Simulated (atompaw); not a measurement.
**Pseudopotential generation for lutetium: PAW (atompaw), PBE**

Aim: build the potential from the settings below, then test how well it stands in for the atom: scattering, ghost states and the plane-wave cutoff that it needs.

Method: atompaw 4.2.0.5, PBE, scalar-relativistic.

**1. Starting point**

The settings as typed:

```
element                 : lutetium (Lu, Z = 71)
type                    : PAW
frozen core             : [Kr]
valence charge          : 35
reference configuration : 4d10 4f14 5s2 5p6 5d1 6s2 6p0
partial waves           : 5s (bound): rc 1.25 bohr; 6s (bound): rc 2.25 bohr; 5p (bound): rc 1.50 bohr; 6p (bound, empty): rc 2.25 bohr; 4d (bound): rc 0.60 bohr; 5d (bound): rc 2.25 bohr; 4f (bound): rc 1.25 bohr; 4f channel at -0.4 Ry: rc 1.25 bohr
local potential         : troulliermartins scheme with l = 4 at 0 Ry, radius 2.00 bohr
core correction         : smooth core density matched at 1.60 bohr
augmentation charge     : gaussian compensation charge, radius 1.70 bohr; PAW radius 2.25 bohr; waves and projectors: custom rrkj gramschmidtortho
```

The outer shells as boxes (Hund's rule for the drawing; the calculation is spin-unpolarised):

```
[Kr] core
4d [↑↓][↑↓][↑↓][↑↓][↑↓]
4f [↑↓][↑↓][↑↓][↑↓][↑↓][↑↓][↑↓]
5s [↑↓]
5p [↑↓][↑↓][↑↓]
5d [↑ ][  ][  ][  ][  ]
6s [↑↓]
6p [  ][  ][  ]
```

**2. The generation run**

Input file Lu.input:

```
Lu 71
GGA-PBE scalarrelativistic loggrid 2001 logderivrange -16 5 526
6 6 5 4 0 0
6 1 0
5 2 1
0 0 0
c
c
c
c
v
v
c
c
c
v
v
c
v
v
v
3
2.25 1.70 2.00 1.60
n
n
n
y
-0.4
n
custom rrkj gramschmidtortho gaussian
4 0 troulliermartins
1.25
2.25
1.50
2.25
0.60
2.25
1.25
1.25
PWSCFOUT
UPFDX 0.0125d0 UPFXMIN -7.d0 UPFZMESH 71.d0
END
```

Started as:

```bash
$ atompaw < Lu.input > Lu.log
```

What the program wrote to the file Lu (summary file):

```text
 Completed calculations for Lu (AE)

 Exchange-correlation type: GGA, Perdew-Burke-Ernzerhof

 Radial integration grid is logarithmic 
 r0 =   9.6007809E-05 h =   6.8165544E-03   n =      2001 rmax =   8.0000000E+01

 Scalar relativistic calculation

 AEatom converged in  32 iterations
   nz     =  71.00
   delta  =       2.024955938860E-14

 All Electron Orbital energies:         
  n  l      occupancy      energy
  1  0      2.0000000E+00 -4.6485366E+03
  2  0      2.0000000E+00 -7.9128446E+02
  3  0      2.0000000E+00 -1.7932360E+02
  4  0      2.0000000E+00 -3.5698852E+01
  5  0      2.0000000E+00 -4.4877726E+00
  6  0      2.0000000E+00 -3.4245768E-01
  2  1      6.0000000E+00 -6.9605470E+02
  3  1      6.0000000E+00 -1.5075155E+02
  4  1      6.0000000E+00 -2.6325643E+01
  5  1      6.0000000E+00 -2.3270895E+00
  6  1      0.0000000E+00 -9.8833967E-02
  3  2      1.0000000E+01 -1.1647558E+02
  4  2      1.0000000E+01 -1.4105496E+01
  5  2      1.0000000E+00 -1.2859065E-01
  4  3      1.4000000E+01 -7.0734468E-01

 Total energy
   Total                    :   -29126.68893053200372

 ---
 Completed calculations for Lu (SC)

 Exchange-correlation type: GGA, Perdew-Burke-Ernzerhof

 Radial integration grid is logarithmic 
 r0 =   9.6007809E-05 h =   6.8165544E-03   n =      2001 rmax =   8.0000000E+01

 Scalar relativistic calculation

 SCatom converged in   6 iterations
   nz     =  71.00
   delta  =       1.129007497383E-15

 Valence Electron Orbital energies:         
  n  l      occupancy      energy
   5  0      2.0000000E+00 -4.4877726E+00
   6  0      2.0000000E+00 -3.4245768E-01
   5  1      6.0000000E+00 -2.3270895E+00
   6  1      0.0000000E+00 -9.8833967E-02
   4  2      1.0000000E+01 -1.4105496E+01
   5  2      1.0000000E+00 -1.2859065E-01
   4  3      1.4000000E+01 -7.0734467E-01

 Total energy
   Total                    :   -29126.68893057150490
   Valence                  :    -1889.13517043361571

 PAW parameters: 
       lmax =            3
         rc =    2.2635343270604360     
        irc =         1478
   rc_shape =    1.6999827553452056     
    rc_vloc =    2.0021546717115468     
    rc_core =    1.6097558255761042     
   Vloc: Norm-conserving Troullier-Martins with l= 4;e=   0.0000E+00
   Projector type: RRKJ pseudization + Gram-Schmidt ortho.
   Gaussian compensation charge shape with gausstol =   1.0000E-04

 Number of basis functions     8
 No.   n  nodes  l      Energy         Cp coeff         Occ
  1    5    4    0   -0.4487773E+01  0.1000000E+01  0.2000000E+01
  2    6    5    0   -0.3424577E+00 -0.1156347E+00  0.2000000E+01
  3    5    3    1   -0.2327090E+01  0.1000000E+01  0.6000000E+01
  4    6    4    1   -0.9883397E-01 -0.2042534E+00  0.0000000E+00
  5    4    1    2   -0.1410550E+02  0.1000000E+01  0.1000000E+02
  6    5    2    2   -0.1285907E+00  0.8765208E+00  0.1000000E+01
  7    4    0    3   -0.7073447E+00  0.1000000E+01  0.1400000E+02
  8  999    1    3   -0.4000000E+00 -0.2126924E-03  0.0000000E+00

 Eigenvalues of overlap operator (in the basis of projectors):
    1        6.07537334E-02
    2        1.48647755E-01
    3        7.33012575E-01
    4        1.22982560E+00
    5        5.65229848E+00
    6        1.32523317E+01
    7        1.50708432E+02
    8        5.44965196E+02

 Orbital leakage outside PAW augmentation regions
   orb  is_core?  %out_of_sphere
   1 0    T           0.00
   2 0    T           0.00
   3 0    T          -0.00
   4 0    T           0.00
   5 0    F           1.30
   6 0    F          88.35
   2 1    T          -0.00
   3 1    T           0.00
   4 1    T           0.00
   5 1    F           5.91
   6 1    F          97.14
   3 2    T          -0.00
   4 2    F           0.00
   5 2    F          59.43
   4 3    F           0.90

 Summary of PAW energies
   Total valence energy     :  -1889.13516165193255
   Smooth energy            :    723.81580940493973
   One center               :  -2612.95097105687228
   Smooth kinetic           :    527.43125118416265
   Vloc energy              :    158.19633229354221
   Smooth exch-corr         :    -60.80099596527129
   One-center xc            :   -539.47776865999026
```

Wall time 12 s (1 thread, shared host).

Partial waves on a coarse radial grid (AE all-electron, PS pseudo):

```csv
r (bohr),5d AE,5d PS,4f AE,4f PS
0.087,0.1290,0.0004,0.0906,0.0004
0.173,0.1030,0.0028,0.4497,0.0063
0.260,-0.0759,0.0092,0.8390,0.0295
0.346,-0.2040,0.0211,1.0855,0.0821
0.433,-0.2325,0.0399,1.1852,0.1718
0.519,-0.1845,0.0657,1.1805,0.2921
0.606,-0.0945,0.0992,1.1180,0.4293
0.692,0.0094,0.1390,1.0303,0.5567
0.779,0.1141,0.1850,0.9335,0.6531
0.865,0.2093,0.2347,0.8393,0.7009
0.952,0.2938,0.2873,0.7499,0.6988
1.038,0.3648,0.3396,0.6693,0.6575
1.125,0.4242,0.3909,0.5959,0.5952
1.212,0.4722,0.4387,0.5304,0.5304
1.298,0.5096,0.4808,0.4729,0.4729
1.385,0.5388,0.5172,0.4213,0.4213
1.471,0.5603,0.5463,0.3761,0.3761
1.558,0.5758,0.5685,0.3358,0.3358
1.644,0.5858,0.5836,0.3005,0.3005
1.731,0.5917,0.5925,0.2689,0.2689
1.817,0.5940,0.5961,0.2413,0.2413
1.904,0.5935,0.5956,0.2165,0.2165
1.990,0.5907,0.5921,0.1948,0.1948
2.077,0.5860,0.5866,0.1753,0.1753
2.163,0.5798,0.5800,0.1581,0.1581
2.250,0.5725,0.5725,0.1427,0.1427
```

**3. Scattering by logarithmic derivatives**

Taken from the files of the generation run. The phase is arctan(r·u′/u) with u = r·R, unwrapped, with energies in Ry. A pole is an energy at which the radial function vanishes at the test radius. The pseudo phase is shifted by a multiple of π to meet the all-electron one at the reference energy. Levels narrower than the energy grid can be missing from the poles. The last column is the largest difference on the grid between −1 and +1 Ry.

| channel | radius (bohr) | reference (Ry) | poles AE | poles PS | window around the reference with phases within 0.05 rad (Ry) | largest difference near zero (rad) |
| --- | --- | --- | --- | --- | --- | --- |
| s | 2.26 | -0.34 | -4.30 | -4.30 | the whole range | 0.009 |
| p | 2.26 | -0.10 | -1.85 | -1.85 | below 2.1 | 0.001 |
| d | 2.26 | -0.13 | -14.10, 1.57 | -14.10, 1.53 | below 3.7 | 0.002 |
| f | 2.26 | -0.71 | -0.65 | -0.65 | the whole range | 0.000 |

Phases (rad) along the scan:

```csv
E (Ry),s AE,s PS,p AE,p PS
-16.00,1.454,1.454,1.456,1.457
-15.04,1.450,1.450,1.452,1.453
-14.08,1.445,1.446,1.448,1.448
-13.12,1.440,1.440,1.443,1.444
-12.16,1.434,1.434,1.437,1.438
-11.20,1.427,1.427,1.431,1.432
-10.24,1.419,1.419,1.423,1.424
-9.28,1.408,1.409,1.414,1.415
-8.32,1.395,1.396,1.403,1.404
-7.36,1.378,1.379,1.389,1.391
-6.40,1.350,1.351,1.371,1.372
-5.44,1.282,1.283,1.344,1.345
-4.48,-1.351,-1.351,1.297,1.299
-3.52,-1.749,-1.748,1.178,1.179
-2.56,-1.824,-1.824,-0.521,-0.520
-1.60,-1.911,-1.911,-1.636,-1.636
-0.64,-2.074,-2.074,-1.770,-1.770
0.32,-2.550,-2.549,-1.885,-1.885
1.28,-3.797,-3.784,-2.091,-2.086
2.24,-4.369,-4.358,-2.744,-2.682
3.20,-4.552,-4.542,-3.994,-3.890
4.16,-4.640,-4.631,-4.413,-4.355
```

**4. Plane-wave convergence, by spherical Bessel functions**

This step uses the generator's waves and projectors in a separate script. Basis: spherical Bessel functions vanishing at 20 bohr, q² up to the cutoff; potential fixed at the reference.

All-electron valence levels (Ry): 5s -4.4878, 6s -0.3425, 5p -2.3271, 6p -0.0988, 4d -14.1055, 5d -0.1286, 4f -0.7073. The lowest levels of each channel (Ry) by cutoff; the last column sums, over occupied levels, occupation times the distance from the level at 400 Ry. A positive value at high cutoff is not a bound level.

```
cutoff (Ry)     s #1     s #2     p #1     p #2      d #1     d #2     f #1  Σ f·Δε (mRy)
          8  -4.4503  -0.2897  -2.1589  -0.0681   -0.0637   0.0576   0.0970      152897.3
         15  -4.4851  -0.3330  -2.2667  -0.0840   -0.1232   0.0513   0.0969      151440.5
         25  -4.4862  -0.3422  -2.3206  -0.0985   -0.1285   0.0508   0.0969      151037.9
         40  -4.4867  -0.3424  -2.3269  -0.0988   -0.1286   0.0508   0.0962      150987.5
         55  -4.4874  -0.3425  -2.3270  -0.0988   -0.1286   0.0508  -0.3285      145040.0
         90  -4.4876  -0.3425  -2.3271  -0.0988   -6.7226  -0.1286  -0.7054       73821.3
        120  -4.4876  -0.3425  -2.3271  -0.0988  -10.8895  -0.1286  -0.7065       32136.8
        180  -4.4877  -0.3425  -2.3271  -0.0988  -13.6308  -0.1286  -0.7072        4713.8
        260  -4.4877  -0.3425  -2.3271  -0.0988  -14.0821  -0.1286  -0.7073         199.7
        400  -4.4877  -0.3425  -2.3271  -0.0988  -14.1020  -0.1286  -0.7073           0.0
```

The sum stays within 10 mRy only somewhere over 300 Ry and within 1 mRy only somewhere over 300 Ry. The sum leaves out empty levels, which can need more. Ghost test: no level below the all-electron spectrum of its channel (s, p, d, f tested).

**5. Outcome**

```
                                                quantity                                                      value
               cutoffs for 10 and 1 mRy, occupied levels                                over 300 Ry and over 300 Ry
                                            bound ghosts                                                 none found
largest phase difference near zero energy, channels read                                                  0.009 rad
         lowest eigenvalue of the overlap (Bessel basis)                                                  0.051 (s)
        share of valence orbitals outside the PAW sphere  5s 1 %, 6s 88 %, 5p 6 %, 6p 97 %, 4d 0 %, 5d 59 %, 4f 1 %
                                                UPF file                                                    written
```

In words: The potential is very hard: the looser tolerance needs over 300 Ry. The slowest occupied level is 4d: taken alone it needs over 300 Ry to come within 1 mRy, against 120 Ry for 4f. It is free of bound ghosts as far as tested. Near zero energy the phases of the channels with partial waves agree within 0.009 rad.
